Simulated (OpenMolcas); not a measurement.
# doublet [BeH2]+: a chain of runs, part 2 of 2

OpenMolcas 26.06. The steps go on from the part before.

### Step 3. The energy at FCI/6-31G(d) (spherical functions) (run 2)

Input file input.xyz:

```xyz
3

Be     0.000610    -0.000320     0.000290
H      0.710620     0.942160     0.493580
H     -0.711220    -0.941840    -0.493870
```

Input file step2.inp:

```
* BeH2 full CI
>>> EXPORT MOLCAS_PRINT=2
&GATEWAY
BasLib=$CurrDir
Coord=input.xyz
Basis=6-31Gs
Group=NoSym
&SEWARD
&RASSCF
FileOrb=$CurrDir/step1.RasOrb
Spin=2
Nactel=5 0 0
Inactive=0
Ras2=18
CIRoot=3 3 1
OrbListing=Nothing
CIOnly
```

The basis set 6-31G* is read from a file made from the Basis Set Exchange's data (not shown).

Started as:

```
$ export MOLCAS_MEM=1860
$ pymolcas step2.inp > step2.log
```

Log:

```text
--- Start Module: gateway ---

                                              &GATEWAY

                       available to each process: 1.9 GB of memory, 1 thread

 Basis Set     1 Label: BE.6-31GS
 Basis set is read from library:.
 basistype.tbl is not found

 Basis Set     2 Label: H.6-31GS
 Basis set is read from library:.
 basistype.tbl is not found

++    Symmetry information:
      ---------------------

                    Character Table for C1

                             E
                    a        1  x, y, xy, Rz, z, xz, Ry, yz, Rx, I
--

++    Basis set information:
      ----------------------

      Basis set label: BE.6-31GS.........

      Electronic valence basis set:
      ------------------
      Associated Effective Charge   4.000000 au
      Associated Actual Charge      4.000000 au
      Nuclear Model: Point charge

      Shell  nPrim  nBasis  Cartesian Spherical Contaminant
         s      10       3        X
         p       4       2        X
         d       1       1                 X

      Basis set label: H.6-31GS.........

      Electronic valence basis set:
      ------------------
      Associated Effective Charge   1.000000 au
      Associated Actual Charge      1.000000 au
      Nuclear Model: Point charge

      Shell  nPrim  nBasis  Cartesian Spherical Contaminant
         s       4       2        X
--

++    Molecular structure info:
      -------------------------

                    ************************************************
                    **** Cartesian Coordinates / bohr, angstrom ****
                    ************************************************

     Center  Label                x              y              z                     x              y              z
        1      BE1              0.001153      -0.000605       0.000548              0.000610      -0.000320       0.000290
        2      H2               1.342877       1.780424       0.932731              0.710620       0.942160       0.493580
        3      H3              -1.344011      -1.779820      -0.933279             -0.711220      -0.941840      -0.493870

                    ***************************************
                    *    InterNuclear Distances / bohr    *
                    ***************************************

               1 BE1           2 H2            3 H3
    1 BE1      0.000000
    2 H2       2.416869        0.000000
    3 H3       2.418079        4.834946        0.000000

                    *******************************************
                    *    InterNuclear Distances / angstrom    *
                    *******************************************

               1 BE1           2 H2            3 H3
    1 BE1      0.000000
    2 H2       1.278952        0.000000
    3 H3       1.279592        2.558543        0.000000

                    **************************************
                    *    Valence Bond Angles / degree    *
                    **************************************
                          Atom centers                 Phi
                      2 H2       1 BE1      3 H3       179.90
--

            Nuclear Potential Energy              3.51606755 au

--- Stop Module: gateway /rc=_RC_ALL_IS_WELL_ ---

--- Start Module: seward ---

                                              &SEWARD

                       available to each process: 1.9 GB of memory, 1 thread

               SEWARD will generate:
                  Multipole Moment integrals up to order  2
                  Kinetic Energy integrals
                  Nuclear Attraction integrals (point charge)
                  One-Electron Hamiltonian integrals
                  Velocity integrals
                  Orbital angular momentum around (  0.0008  -0.0004   0.0004 )
                  Velocity quadrupole around (  0.0008  -0.0004   0.0004 )
                  Two-Electron Repulsion integrals

                   Integrals are discarded if absolute value <: 1.00E-14
                   Integral cutoff threshold is set to       <: 1.00E-16

            Nuclear Potential Energy              3.51606755 au

      Basis set specifications :
      Symmetry species         a
      Basis functions           18

--- Stop Module: seward /rc=_RC_ALL_IS_WELL_ ---

--- Start Module: rasscf ---

                                              &RASSCF

                       available to each process: 1.9 GB of memory, 1 thread

      Header of the ONEINT file:
      --------------------------

      OrdInt status: non-squared

      Cartesian coordinates in angstrom:
      -----------------------------------------------------
      No.  Label        X            Y            Z
      -----------------------------------------------------
       1   BE1        0.00061000  -0.00032000   0.00029000
       2   H2         0.71062000   0.94216000   0.49358000
       3   H3        -0.71122000  -0.94184000  -0.49387000
      -----------------------------------------------------
      Nuclear repulsion energy =    3.51606755

++    Wave function specifications:
      -----------------------------

      Number of closed shell electrons           0
      Number of electrons in active shells       5
      Max number of holes in RAS1 space          0
      Max nr of electrons in RAS3 space          0
      Number of inactive orbitals                0
      Number of active orbitals                 18
      Number of secondary orbitals               0
      Spin quantum number                      0.5
      State symmetry                             1
--

++    Orbital specifications:
      -----------------------

      Symmetry species                           1
                                                 a
      Frozen orbitals                            0
      Inactive orbitals                          0
      Active orbitals                           18
      RAS1 orbitals                              0
      RAS2 orbitals                             18
      RAS3 orbitals                              0
      Secondary orbitals                         0
      Deleted orbitals                           0
      Number of basis functions                 18
--

++    CI expansion specifications:
      ----------------------------

      Number of CSFs                         69768
      Number of determinants                124848
      Number of root(s) required                 3
      Root chosen for geometry opt.              3
      CI roots used                              1     2     3
      weights                                0.333 0.333 0.333
      highest root included in the CI            3
      max. size of the explicit Hamiltonian    200
--

++    Optimization specifications:
      ----------------------------

      RASSCF algorithm: Conventional
      Maximum number of macro iterations       200
      Maximum number of SX iterations          100
      Threshold for RASSCF energy            1.000E-08
      Threshold for max MO rotation          1.000E-01
      Threshold for max BLB element          1.000E-04
      Level shift parameter                  5.000E-01
      Make Quasi-Newton update
--

      The MO-coefficients are taken from the file:
      step1.RasOrb
      Title: RASSCF canonical orbitals for CASPT2

      Total molecular charge    1.00

      ************************************************************************************************************************
      *                                            Wave function control section                                             *
      ************************************************************************************************************************

                                         CASCI only, no orbital optimization will be done.
                                         -------------------------------------------------

          iter iter root      energy       change     param      element    value   shift minimum  type update hh:mm:ss
 Nr of preliminary CI iterations:   9
        1   1    0    0   -15.28816309    0.00E+00   0.00E+00   18  18 1  0.00E+00   0.00   0.00    SX    NO    0:00:01

      ************************************************************************************************************************
                                                      Wave function printout:
                       occupation of active orbitals, and spin coupling of open shells (u,d: Spin up or down)
      ************************************************************************************************************************

      Note: transformation to natural orbitals
      has been made, which may change the order of the CSFs.

      printout of CI-coefficients larger than  0.05 for root  1
      energy=     -15.381370
      conf/sym  111111111111111111     Coeff  Weight
             1  22u000000000000000   0.85076 0.72380
             2  2u2000000000000000  -0.44262 0.19591
            77  2ud00u000000000000  -0.13387 0.01792
            79  20200u000000000000   0.07678 0.00589
           126  2uu00d000000000000  -0.14004 0.01961
           173  20u002000000000000   0.05199 0.00270
          1902  2ud00000000u000000  -0.06674 0.00445
          6753  2uu00000000d000000  -0.06488 0.00421

      printout of CI-coefficients larger than  0.05 for root  2
      energy=     -15.337837
      conf/sym  111111111111111111     Coeff  Weight
             1  22u000000000000000   0.50167 0.25167
             2  2u2000000000000000   0.80307 0.64491
            76  22000u000000000000  -0.05670 0.00321
            77  2ud00u000000000000   0.16505 0.02724
            79  20200u000000000000  -0.06695 0.00448
           126  2uu00d000000000000   0.17887 0.03199
          1902  2ud00000000u000000   0.07178 0.00515
          6753  2uu00000000d000000   0.08771 0.00769

      printout of CI-coefficients larger than  0.05 for root  3
      energy=     -15.145282
      conf/sym  111111111111111111     Coeff  Weight
             4  220u00000000000000   0.37107 0.13769
             5  2udu00000000000000  -0.83203 0.69227
             7  202u00000000000000  -0.27998 0.07839
            84  20ud0u000000000000   0.05332 0.00284
           131  20uu0d000000000000  -0.13585 0.01846
          1009  22000000u000000000   0.08167 0.00667
          1010  2ud00000u000000000  -0.17803 0.03170
          1012  20200000u000000000  -0.05766 0.00332
          1904  2ud0000000000u0000   0.05397 0.00291
          6755  2uu0000000000d0000   0.05418 0.00294
          6798  20uu0000000d000000  -0.06532 0.00427

      Natural orbitals and occupation numbers for root  1
      sym 1:   1.999785   1.933487   0.996792   0.006872   0.006872   0.042010   0.000058   0.003033   0.000037   0.000037
               0.002151   0.000058   0.001880   0.001880   0.000039   0.000039   0.004779   0.000190

      Natural orbitals and occupation numbers for root  2
      sym 1:   1.999726   1.025454   1.905012   0.002715   0.002714   0.042933   0.000100   0.002674   0.000030   0.000030
               0.004410   0.000096   0.002108   0.002108   0.000004   0.000004   0.009565   0.000315

      Natural orbitals and occupation numbers for root  3
      sym 1:   1.999739   1.121757   0.869754   0.993097   0.001065   0.005191   0.000002   0.000872   0.001745   0.000022
               0.001020   0.000030   0.000217   0.004476   0.000068   0.000754   0.000186   0.000006

      ************************************************************************************************************************
      *                                                    Final results                                                     *
      ************************************************************************************************************************

++    Final optimization conditions:
      ------------------------------

      Average CI energy                             -15.28816309
      RASSCF energy for state  3                    -15.14528191
      Super-CI energy                                 0.00000000
      RASSCF energy change                            0.00000000
      Max change in MO coefficients               0.000E+00
      Max non-diagonal density matrix element     0.000E+00
      Maximum BLB matrix element                  0.000E+00
      (orbital pair  18,  18 in symmetry   1)
      Norm of electronic gradient            0.000E+00
--

      Final state energy(ies):
      ------------------------

::    RASSCF root number  1 Total energy:    -15.38137042
::    RASSCF root number  2 Total energy:    -15.33783695
::    RASSCF root number  3 Total energy:    -15.14528191
      Von Neumann Entropy (Root   1) =  0.78921

      Mulliken population analysis for root number:  1
      -----------------------------------------------

++    Molecular charges:
      ------------------

      Mulliken charges per centre
      ---------------------------

                BE1     H2      H3
      Total    3.4452  0.7775  0.7773

      N-E      0.5548  0.2225  0.2227

      Total electronic charge=    5.000000

      Total            charge=    1.000000
--

      Expectation values of various properties for root number:  1
      -----------------------------------------------------------

++    Molecular properties:
      ---------------------

      Charge (e):
                      =    1.0000
      Dipole Moment (debye):
      Origin of the operator (angstrom)=    0.0004   -0.0002    0.0002
                   X= -3.5520E-03               Y= -8.0008E-03               Z= -2.8518E-03           Total=  9.2067E-03
      Center of Charge (angstrom)
                     X=   -0.00029584               Y=   -0.00189799               Z=   -0.00038323
      Quadrupole Moment (debye*angstrom):
      Origin of the operator (angstrom)=    0.0004   -0.0002    0.0002
                  XX= -3.7523E+00              XY=  9.2964E-01              XZ=  4.8725E-01              YY= -3.2221E+00
                  YZ=  6.4562E-01              ZZ= -4.1155E+00
      In traceless form (debye*angstrom)
                  XX= -8.3503E-02              XY=  1.3945E+00              XZ=  7.3087E-01              YY=  7.1182E-01
                  YZ=  9.6843E-01              ZZ= -6.2831E-01
--

      Mulliken spin population analysis for root number:  1
      ---------------------------------------------------

++    Molecular charges:
      ------------------

      Mulliken spin population per centre
      ---------------------------

                BE1     H2      H3
      Total    0.2699  0.3642  0.3659

      Total electronic spin=    1.000000
--

      Von Neumann Entropy (Root   2) =  0.79992

      Mulliken population analysis for root number:  2
      -----------------------------------------------

++    Molecular charges:
      ------------------

      Mulliken charges per centre
      ---------------------------

                BE1     H2      H3
      Total    3.4693  0.7650  0.7657

      N-E      0.5307  0.2350  0.2343

      Total electronic charge=    5.000000

      Total            charge=    1.000000
--

      Expectation values of various properties for root number:  2
      -----------------------------------------------------------

++    Molecular properties:
      ---------------------

      Charge (e):
                      =    1.0000
      Dipole Moment (debye):
      Origin of the operator (angstrom)=    0.0004   -0.0002    0.0002
                   X=  5.9097E-03               Y=  5.6285E-03               Z=  3.8469E-03           Total=  9.0224E-03
      Center of Charge (angstrom)
                     X=    0.00167404               Y=    0.00093955               Z=    0.00101139
      Quadrupole Moment (debye*angstrom):
      Origin of the operator (angstrom)=    0.0004   -0.0002    0.0002
                  XX= -3.8080E+00              XY=  2.8093E-01              XZ=  1.4724E-01              YY= -3.6478E+00
                  YZ=  1.9510E-01              ZZ= -3.9178E+00
      In traceless form (debye*angstrom)
                  XX= -2.5238E-02              XY=  4.2140E-01              XZ=  2.2087E-01              YY=  2.1511E-01
                  YZ=  2.9266E-01              ZZ= -1.8988E-01
--

      Mulliken spin population analysis for root number:  2
      ---------------------------------------------------

++    Molecular charges:
      ------------------

      Mulliken spin population per centre
      ---------------------------

                BE1     H2      H3
      Total    0.4381  0.2817  0.2802

      Total electronic spin=    1.000000
--

      Von Neumann Entropy (Root   3) =  1.56709

      Mulliken population analysis for root number:  3
      -----------------------------------------------

++    Molecular charges:
      ------------------

      Mulliken charges per centre
      ---------------------------

                BE1     H2      H3
      Total    3.7079  0.6459  0.6462

      N-E      0.2921  0.3541  0.3538

      Total electronic charge=    5.000000

      Total            charge=    1.000000
--

      Expectation values of various properties for root number:  3
      -----------------------------------------------------------

++    Molecular properties:
      ---------------------

      Charge (e):
                      =    1.0000
      Dipole Moment (debye):
      Origin of the operator (angstrom)=    0.0004   -0.0002    0.0002
                   X= -6.0914E-03               Y=  5.1701E-03               Z= -2.6832E-03           Total=  8.4282E-03
      Center of Charge (angstrom)
                     X=   -0.00082453               Y=    0.00084411               Z=   -0.00034813
      Quadrupole Moment (debye*angstrom):
      Origin of the operator (angstrom)=    0.0004   -0.0002    0.0002
                  XX= -4.6653E+00              XY=  3.6954E+00              XZ=  2.2562E-01              YY= -3.4945E+00
                  YZ=  2.0864E+00              ZZ= -3.9177E+00
      In traceless form (debye*angstrom)
                  XX= -9.5923E-01              XY=  5.5431E+00              XZ=  3.3844E-01              YY=  7.9702E-01
                  YZ=  3.1296E+00              ZZ=  1.6220E-01
--

      Mulliken spin population analysis for root number:  3
      ---------------------------------------------------

++    Molecular charges:
      ------------------

      Mulliken spin population per centre
      ---------------------------

                BE1     H2      H3
      Total    1.0524 -0.0260 -0.0264

      Total electronic spin=    1.000000
--

      Average orbitals are written to the RASORB file
      Natural orbitals for root   1 are written to the RASORB.1 file
      Natural orbitals for root   2 are written to the RASORB.2 file
      Natural orbitals for root   3 are written to the RASORB.3 file
      Spin density orbitals for root   1 are written to the SPDORB.1 file
      Spin density orbitals for root   2 are written to the SPDORB.2 file
      Spin density orbitals for root   3 are written to the SPDORB.3 file

--- Stop Module: rasscf /rc=_RC_ALL_IS_WELL_ ---
           step2.SpdOrb.1 step2.SpdOrb.2 step2.SpdOrb.3 xmldump
--- Module rasscf spent 3 seconds ---

.##################.
.# Happy landing! #.
.##################.

    Timing: Wall=3.95 User=3.12 System=0.49
```

It took 4.2 s on 1 thread of Arm Neoverse V2, shared host; peak memory 0.37 GiB.

The roots found:

| excited state | energy (eV) |
| --- | --- |
| 1 | 1.185 |
| 2 | 6.424 |

### Step 4. Results

What follows sums up all 2 parts.

| quantity | value |
| --- | --- |
| run 1, ROHF/6-31G*: total energy | -15.33804 Eh |
| run 2, FCI/6-31G*: total energy | -15.38137 Eh |
| run 2, FCI/6-31G*: lowest excitation energy within this active space | 1.18 eV |
